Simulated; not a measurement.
# C4F6 (SMILES FC(F)(F)C#CC(F)(F)F): BCCD/MIDI (sfX2C, density fitting with cc-pVTZ-jkfit, def2-TZVP-rifit for correlation, start density atoms)

What is the energy difference between two shapes of C4F6 at BCCD/MIDI (sfX2C, density fitting with cc-pVTZ-jkfit, def2-TZVP-rifit for correlation, start density atoms)? 

Program for the calculation: unnamed code.

7 further runs of the same task are left out: 3 that didn't finish, 4 set aside as unsound or not needed. Runs told in other sessions of the task aren't counted.

**1. The structure to begin with**

C4F6 has 10 atoms, charge 0, and is taken as a singlet. SMILES: `FC(F)(F)C#CC(F)(F)F`. The coordinates come from a PBE0-D4/def2-TZVP relaxation.

Bond lengths: F1–C2 1.332 Å, C2–F3 1.332 Å, C2–F4 1.332 Å, C2–C5 1.467 Å, C5–C6 1.194 Å, C6–C7 1.467 Å, C7–F8 1.332 Å, C7–F9 1.332 Å, C7–F10 1.332 Å. Some angles: F1–C2–F3 108.1°, F1–C2–F4 108.1°, F1–C2–C5 110.8°, F3–C2–F4 108.1°, F3–C2–C5 110.8°, F4–C2–C5 110.8°, C2–C5–C6 180.0°, C5–C6–C7 180.0°, C6–C7–F8 110.8°, C6–C7–F9 110.8°.

**2. Energy and gradient at BCCD/MIDI (sfX2C, density fitting with cc-pVTZ-jkfit, def2-TZVP-rifit for correlation, start density atoms)**

job.yaml

```yaml
basis:
  gaussian:
    orbitals: MIDI.json
    fitting: {mean_field: cc-pVTZ-jkfit, correlation: def2-TZVP-rifit.json}
crystal:
  periodic: [false, false, false]
  atoms:
    - {symbol: F, position_ang: [-0.457930, -2.575180, -1.070930]}
    - {symbol: C, position_ang: [-0.670720, -1.314450, -1.443270]}
    - {symbol: F, position_ang: [-1.976620, -1.159370, -1.652910]}
    - {symbol: F, position_ang: [-0.038990, -1.111400, -2.597850]}
    - {symbol: C, position_ang: [-0.193560, -0.380760, -0.417380]}
    - {symbol: C, position_ang: [0.194700, 0.379780, 0.417740]}
    - {symbol: C, position_ang: [0.670770, 1.314410, 1.443280]}
    - {symbol: F, position_ang: [1.181570, 0.656410, 2.482260]}
    - {symbol: F, position_ang: [-0.326350, 2.077920, 1.886260]}
    - {symbol: F, position_ang: [1.617140, 2.112640, 0.952790]}
correlation:
  method: bccd
hamiltonian:
  pseudopotentials: {relativity: scalar}
output: {forces: true, orbitals: {seedname: orbitals}}
```

The basis set MIDI is read from a file made from the Basis Set Exchange's data (not shown).

Command:

```sh
dft run job.yaml --threads 1 --pin off --max-ram 3480MiB --events-out events.jsonl --progress --plain --runs-dir runs
```

Output:

```text
Warning: RAYON_NUM_THREADS=1 ignored (pool sized by the plan → 1); use --threads N
Functional definition: HF
  name "HF"
  exchange = exact_x
  correlation = 0
790 factors; integrals over basis functions are off by at most 2.5e-3 eV
760 factors; integrals over basis functions are off by at most 1.1e-2 eV
mean field evaluation 1: about -20244.1238 eV, gradient 5.4e1 eV
mean field evaluation 2: about -20249.6295 eV, gradient 2.9e1 eV
mean field evaluation 4: about -20250.9970 eV, gradient 1.1e0 eV
mean field evaluation 8: about -20244.1249 eV, gradient 5.4e1 eV
mean field -20251.00206629 eV, -744.2105993139 hartree, gradient 1.2e-6 eV, S^2 0.000000; 0 other end points of the search recorded, 0 dependent functions left out
10 core orbitals not correlated: weight in the atoms' cores, before any rotation towards them, 1.000 or more for the frozen orbitals, at most 0.000 for the correlated occupied ones
reference -20251.00206629 eV, -744.2105993139 hartree; 29, 29 occupied and 51, 51 virtual orbitals, 760 factors
second order -28.81911981 eV of doubles, -0.00000000 eV of singles
cycle   1  -28.06284009 eV  change    7.6e-1 eV  update   1.3e-1
cycle   2  -28.81627113 eV  change   -7.5e-1 eV  update   4.3e-2
cycle   3  -29.01174739 eV  change   -2.0e-1 eV  update   2.1e-2
cycle   4  -29.01473475 eV  change   -3.0e-3 eV  update   6.6e-3
cycle   5  -29.01604796 eV  change   -1.3e-3 eV  update   2.7e-3
cycle   6  -29.01682384 eV  change   -7.8e-4 eV  update   7.4e-4
cycle   7  -29.01663122 eV  change    1.9e-4 eV  update   2.4e-4
cycle   8  -29.01671461 eV  change   -8.3e-5 eV  update   7.5e-5
cycle   9  -29.01686903 eV  change   -1.5e-4 eV  update   2.8e-5
cycle  10  -29.01693499 eV  change   -6.6e-5 eV  update   9.3e-6
cycle  11  -29.01693481 eV  change    1.8e-7 eV  update   3.4e-6
the calculation of the forces begins
Total energy: -20280.01900110 eV, -745.2769519999 hartree
Relativity: scalar
Atom 0 at    -0.457930    -2.575180    -1.070930 Å, force     0.456694    -2.182363     0.825650 eV/Å
Atom 1 at    -0.670720    -1.314450    -1.443270 Å, force     0.422582     0.826252     0.908103 eV/Å
Atom 2 at    -1.976620    -1.159370    -1.652910 Å, force    -2.328680     0.414073    -0.241874 eV/Å
Atom 3 at    -0.038990    -1.111400    -2.597850 Å, force     1.224997     0.502071    -1.974968 eV/Å
Atom 4 at    -0.193560    -0.380760    -0.417380 Å, force    -0.371416    -0.728169    -0.799503 eV/Å
Atom 5 at     0.194700     0.379780     0.417740 Å, force     0.371564     0.728156     0.799528 eV/Å
Atom 6 at     0.670770     1.314410     1.443280 Å, force    -0.421641    -0.827027    -0.907334 eV/Å
Atom 7 at     1.181570     0.656410     2.482260 Å, force     0.870440    -1.336925     1.762577 eV/Å
Atom 8 at    -0.326350     2.077920     1.886260 Å, force    -1.893856     1.270131     0.670014 eV/Å
Atom 9 at     1.617140     2.112640     0.952790 Å, force     1.669316     1.333801    -1.042194 eV/Å
Dipole moment:     0.000173    -0.000149     0.000046 e Å
```

Wall time 49 s (1 thread of Arm Neoverse V2, shared host); peak memory 0.7 GiB.

**3. The distorted shape**

job.yaml

```yaml
basis:
  gaussian:
    orbitals: MIDI.json
    fitting: {mean_field: cc-pVTZ-jkfit, correlation: def2-TZVP-rifit.json}
crystal:
  periodic: [false, false, false]
  atoms:
    - {symbol: F, position_ang: [-0.473295, -2.548456, -1.066849]}
    - {symbol: C, position_ang: [-0.694683, -1.269888, -1.445379]}
    - {symbol: F, position_ang: [-1.959137, -1.157868, -1.685393]}
    - {symbol: F, position_ang: [-0.031665, -1.134608, -2.602269]}
    - {symbol: C, position_ang: [-0.181702, -0.405945, -0.419208]}
    - {symbol: C, position_ang: [0.198296, 0.357188, 0.382760]}
    - {symbol: C, position_ang: [0.621148, 1.300132, 1.442495]}
    - {symbol: F, position_ang: [1.189934, 0.645900, 2.499728]}
    - {symbol: F, position_ang: [-0.309677, 2.140937, 1.871199]}
    - {symbol: F, position_ang: [1.622137, 2.143614, 0.920808]}
correlation:
  method: bccd
hamiltonian:
  pseudopotentials: {relativity: scalar}
output: {forces: true, orbitals: {seedname: orbitals}}
```

The basis set MIDI is read from a file made from the Basis Set Exchange's data (not shown).

Command:

```sh
dft run job.yaml --threads 1 --pin off --max-ram 3480MiB --events-out events.jsonl --progress --plain --runs-dir runs
```

Output:

```text
Warning: RAYON_NUM_THREADS=1 ignored (pool sized by the plan → 1); use --threads N
[... 4 set-up lines as earlier in the session ...]
790 factors; integrals over basis functions are off by at most 2.6e-3 eV
760 factors; integrals over basis functions are off by at most 1.1e-2 eV
mean field evaluation 1: about -20243.5479 eV, gradient 5.5e1 eV
mean field evaluation 2: about -20249.1563 eV, gradient 3.1e1 eV
mean field evaluation 4: about -20250.7017 eV, gradient 1.2e0 eV
mean field evaluation 8: about -20250.7078 eV, gradient 1.8e-6 eV
mean field -20250.70777960 eV, -744.1997844775 hartree, gradient 1.8e-6 eV, S^2 0.000000; 0 other end points of the search recorded, 0 dependent functions left out
10 core orbitals not correlated: weight in the atoms' cores, before any rotation towards them, 1.000 or more for the frozen orbitals, at most 0.000 for the correlated occupied ones
reference -20250.70777960 eV, -744.1997844775 hartree; 29, 29 occupied and 51, 51 virtual orbitals, 760 factors
second order -28.85803612 eV of doubles, -0.00000000 eV of singles
cycle   1  -28.09148036 eV  change    7.7e-1 eV  update   1.4e-1
cycle   2  -28.85168924 eV  change   -7.6e-1 eV  update   4.4e-2
cycle   3  -29.04934085 eV  change   -2.0e-1 eV  update   2.2e-2
cycle   4  -29.05088833 eV  change   -1.5e-3 eV  update   6.4e-3
cycle   5  -29.05097295 eV  change   -8.5e-5 eV  update   2.6e-3
cycle   6  -29.05158974 eV  change   -6.2e-4 eV  update   7.6e-4
cycle   7  -29.05124514 eV  change    3.4e-4 eV  update   2.3e-4
cycle   8  -29.05122954 eV  change    1.6e-5 eV  update   6.6e-5
cycle   9  -29.05134012 eV  change   -1.1e-4 eV  update   2.5e-5
cycle  10  -29.05140286 eV  change   -6.3e-5 eV  update   8.6e-6
cycle  11  -29.05140336 eV  change   -5.0e-7 eV  update   3.5e-6
the calculation of the forces begins
Total energy: -20279.75918296 eV, -745.2674038593 hartree
Relativity: scalar
Atom 0 at    -0.473295    -2.548456    -1.066849 Å, force     0.284484    -1.866313     0.935989 eV/Å
Atom 1 at    -0.694683    -1.269888    -1.445379 Å, force     2.783399    -1.659295     0.313997 eV/Å
Atom 2 at    -1.959137    -1.157868    -1.685393 Å, force    -4.430560     1.077588    -0.484647 eV/Å
Atom 3 at    -0.031665    -1.134608    -2.602269 Å, force     1.134929     0.928004    -1.770407 eV/Å
Atom 4 at    -0.181702    -0.405945    -0.419208 Å, force    -1.315918    -1.489329    -2.419173 eV/Å
Atom 5 at     0.198296     0.357188     0.382760 Å, force     1.147926     3.120071     3.783887 eV/Å
Atom 6 at     0.621148     1.300132     1.442495 Å, force     3.095499     0.451313    -1.226778 eV/Å
Atom 7 at     1.189934     0.645900     2.499728 Å, force    -0.288191    -0.390288     0.224266 eV/Å
Atom 8 at    -0.309677     2.140937     1.871199 Å, force    -2.119648     0.580057     0.721567 eV/Å
Atom 9 at     1.622137     2.143614     0.920808 Å, force    -0.291921    -0.751808    -0.078701 eV/Å
Dipole moment:    -0.143448     0.015967     0.025522 e Å
```

Wall time 50 s (1 thread of Arm Neoverse V2, shared host); peak memory 0.71 GiB.

**4. Outcome**

At BCCD/MIDI (sfX2C, density fitting with cc-pVTZ-jkfit, def2-TZVP-rifit for correlation, start density atoms), 10 core orbitals frozen:

| quantity | value |
| --- | --- |
| first shape: total energy | -745.27695 Eh |
| first shape: dipole moment (correlated density) | 0.00 D |
| first shape: HOMO energy (Hartree–Fock orbitals) | -13.39 eV |
| first shape: LUMO energy (Hartree–Fock orbitals) | 2.99 eV |
| first shape: HOMO–LUMO gap (Hartree–Fock orbitals) | 16.39 eV |
| first shape: correlation energy (10 core orbitals frozen) | -1066.4 mEh |
| first shape: largest force on an atom | 2.378 eV/Å |
| distorted shape: total energy | -745.26740 Eh |
| distorted shape: dipole moment (correlated density) | 0.70 D |
| distorted shape: HOMO energy (Hartree–Fock orbitals) | -13.75 eV |
| distorted shape: LUMO energy (Hartree–Fock orbitals) | 2.70 eV |
| distorted shape: HOMO–LUMO gap (Hartree–Fock orbitals) | 16.45 eV |
| distorted shape: correlation energy (10 core orbitals frozen) | -1067.6 mEh |
| distorted shape: largest force on an atom | 5.037 eV/Å |
| energy change with the atoms displaced | 0.260 eV |

With the atoms displaced the energy rises by 0.26 eV (25.1 kJ/mol). The first shape isn't relaxed at this level, so the change isn't measured from a minimum. The largest force (first shape) is 2.38 eV/Å: the shape isn't a stationary point for this species at this level. Mulliken charges (distorted shape) run from -0.30 on F1 to +1.01 on C7.
